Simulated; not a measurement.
# H2Te: rigid scan of one bond length

Aim: a rigid scan of one bond length, for H2Te, run from a script. SMILES: [TeH2].

All numbers are computed with the Python package of the program. Level of theory: r2SCAN+D4/def2-SVP.

**1. The system**

Bond lengths: Te1–H2 1.788 Å, Te1–H3 1.810 Å. Angles: H2–Te1–H3 86.9°.

No structure file is read: the coordinates are typed or built in the script.

**2. The code**

File scan.py:

```python
import dft as az
import matplotlib.pyplot as plt
import numpy as np

geometry_ang = [
    ("Te", [0.6527, -0.5107, 0.2933]),
    ("H", [0.2466, 1.2308, 0.2714]),
    ("H", [-0.9102, -0.785, -0.578]),
]
mol = az.Crystal.molecule()
for symbol, xyz in geometry_ang:
    mol = mol.atom(symbol, xyz)

symbols = [site.symbol for site in mol.cartesian_sites]
start = np.array([site.position_ang for site in mol.cartesian_sites])
axis = (start[2] - start[0]) / np.linalg.norm(start[2] - start[0])
moving = [2]
lengths, energies = [1.593, 1.665, 1.738, 1.81, 1.883, 1.955, 2.027, 2.136], []
for length in lengths:
    xyz = start.copy()
    xyz[moving] += (length - np.linalg.norm(start[2] - start[0])) * axis
    point = az.Crystal.molecule()
    for symbol, xyz in zip(symbols, xyz):
        point = point.atom(symbol, xyz.tolist())
    base = (
        point.calculation()
        .basis(gaussian="def2-SVP")
        .functional("r2scan", dispersion="d4")
    )
    r = base.run(threads=1).report
    energies.append(r["free_energy_ev"])
    print(f"r = {length:6.3f} A  E = {energies[-1]:.5f} eV  <S^2> = {abs(r['mean_field']['state']['spin_squared']):.3f}")

fit = np.polynomial.Polynomial.fit(lengths, np.array(energies) - min(energies), 4).convert()
roots = [r.real for r in fit.deriv().roots() if abs(r.imag) < 1e-9 and fit.deriv(2)(r.real) > 0]
r_e = min(roots, key=lambda r: abs(r - lengths[int(np.argmin(energies))]))
print(f"minimum of the fit at {r_e:.4f} A, force constant {fit.deriv(2)(r_e):.2f} eV/A^2")
plt.figure(figsize=(4.5, 3))
plt.plot(lengths, np.array(energies) - min(energies), "o-")
plt.xlabel("bond length (A)")
plt.ylabel("E - E(min) (eV)")
plt.tight_layout()
plt.savefig("scan.png", dpi=100)
```

**3. The calls as engine input**

The engine receives this input (first run):

```yaml
crystal:
  periodic: [false, false, false]
  atoms:
    - { symbol: Te, position_ang: [0.6527, -0.5107, 0.2933] }
    - { symbol: H, position_ang: [0.2466, 1.2308, 0.2714] }
    - { symbol: H, position_ang: [-0.72262308067973, -0.7520789244548276, -0.47342787778888523] }
basis:
  gaussian:
    orbitals: def2-SVP
hamiltonian:
  xc: r2scan
  dispersion: d4
```

**4. Launch**

The run is started by

```console
$ python scan.py
```

The program printed:

```text
r =  1.593 A  E = -7327.87148 eV  <S^2> = 0.000
r =  1.665 A  E = -7327.92126 eV  <S^2> = 0.000
r =  1.738 A  E = -7327.88177 eV  <S^2> = 0.000
r =  1.810 A  E = -7327.77859 eV  <S^2> = 0.000
r =  1.883 A  E = -7327.62789 eV  <S^2> = 0.000
r =  1.955 A  E = -7327.44804 eV  <S^2> = 0.000
r =  2.027 A  E = -7327.24804 eV  <S^2> = 0.000
r =  2.136 A  E = -7326.92429 eV  <S^2> = 0.000
minimum of the fit at 1.6664 A, force constant 16.66 eV/A^2
```

Run time: 8.8 s. Hardware: 1 thread of Arm Neoverse V1, shared host; peak memory 0.19 GiB.

**5. What changed from run to run**

The engine's inputs for some of the other runs:

Run 2, against run 1:

```diff
@@ -6 +6 @@
-    - { symbol: H, position_ang: [-0.72262308067973, -0.7520789244548276, -0.47342787778888523] }
+    - { symbol: H, position_ang: [-0.7847845758516953, -0.762988706351091, -0.508082245146575] }
```

Run 6, against run 1:

```diff
@@ -6 +6 @@
-    - { symbol: H, position_ang: [-0.72262308067973, -0.7520789244548276, -0.47342787778888523] }
+    - { symbol: H, position_ang: [-1.0351572647387774, -0.8069308834332629, -0.6476623358928253] }
```

Run 7, against run 1:

```diff
@@ -6 +6 @@
-    - { symbol: H, position_ang: [-0.72262308067973, -0.7520789244548276, -0.47342787778888523] }
+    - { symbol: H, position_ang: [-1.0973187599107426, -0.8178406653295264, -0.6823167032505151] }
```

Lines on the test bed's own set-up are left out of the output.

**6. What each run gave**

From the records of these 8 runs:

| run | distance (Å) | energy from run 2 (eV) | SCF cycles | CPU time (s) |
| --- | --- | --- | --- | --- |
| 1 | 1.59 | 0.0498 | 13 | 0.95 |
| 2 | 1.67 | 0.0000 | 13 | 0.93 |
| 3 | 1.74 | 0.0395 | 13 | 0.94 |
| 4 | 1.81 | 0.1427 | 12 | 0.87 |
| 5 | 1.88 | 0.2934 | 13 | 0.93 |
| 6 | 1.96 | 0.4732 | 11 | 0.85 |
| 7 | 2.03 | 0.6732 | 11 | 0.86 |
| 8 | 2.14 | 0.9970 | 15 | 0.99 |

**7. What came out**

| quantity | value |
| --- | --- |
| bond length at the fit's minimum | 1.6664 Å |
| runs compared | 8 |
| range of energy | 0.997 eV |
| lowest point, distance (Å) | 1.67 |

In words: The lowest point, at 1.67, lies inside the range. The ends stand 0.0498 and 0.997 eV above it. The distance scanned is the script's pair 0, 2. What to keep in mind:
- The rest of the molecule is held rigid at a force-field or estimated start geometry, and the basis set is modest; single-reference methods fail as a bond breaks.
- def2 sets replace the cores of elements past krypton by effective core potentials.
- The orbitals are restricted, so S² is zero by construction.
